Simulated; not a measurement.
# Sb: the cost of one run

Program: an electronic-structure code. Level of theory: DFT PBE+D3(BJ), scalar-relativistic, plane waves, PAW. These are calculated values, not measurements.

## 1. The system as given

The structure is tetragonal, space group P4/mmm (No. 123). Conventional cell: a = 3.159 Å, b = 3.159 Å, c = 18.000 Å, α = 90.00°, β = 90.00°, γ = 90.00°. Around Sb (site symmetry 4mm) lie 4 Sb at 3.16 Å.

Structure file:

```cif
data_structure
_symmetry_space_group_name_H-M 'P 1'
_symmetry_Int_Tables_number 1
_cell_length_a 3.1586
_cell_length_b 3.1586
_cell_length_c 18.0000
_cell_angle_alpha 90.000
_cell_angle_beta 90.000
_cell_angle_gamma 90.000
_cell_volume 179.58
loop_
_atom_site_label
_atom_site_type_symbol
_atom_site_fract_x
_atom_site_fract_y
_atom_site_fract_z
_atom_site_occupancy
Sb1 Sb 0.00000 0.00000 0.39500 1
Sb2 Sb 0.00000 0.00000 0.60500 1
```

The cell is invented: sheets of the Te type as a bilayer. The dimensions are guesses.

Only a and b are periodic; c spans vacuum, so the box's volume, pressure and space group aren't properties of the sheet.

## 2. A first look at the guess

The input, input.yaml:

```yaml
crystal:
  lattice:
    - [3.15856046, 0.0, 0.0]
    - [0.0, 3.15856046, 0.0]
    - [0.0, 0.0, 18.0]
  atoms:
    - { symbol: Sb, position: [0.0, 0.0, 0.395] }
    - { symbol: Sb, position: [0.0, 0.0, 0.605] }
  periodic: [true, true, false]
basis:
  ecutwfc: 420
kpoints:
  mp_grid: { grid: [6, 6, 1] }
hamiltonian:
  xc: pbe
  dispersion: d3bj
scf:
  occupations: { method: gaussian, width: 0.1 }
  lower_state_search: "off"
output:
  forces: true
  stress: true
  eigenvalues: true
```

Launch:

```console
$ dft run input.yaml --threads 1 --pin off --max-ram 2048MiB --backend cpu --events-out ev --progress --plain --runs-dir out
```

What time and memory should one allow on 1 thread of Arm Neoverse V2, shared host?

About 4 s, with a peak of 0.44 GiB.
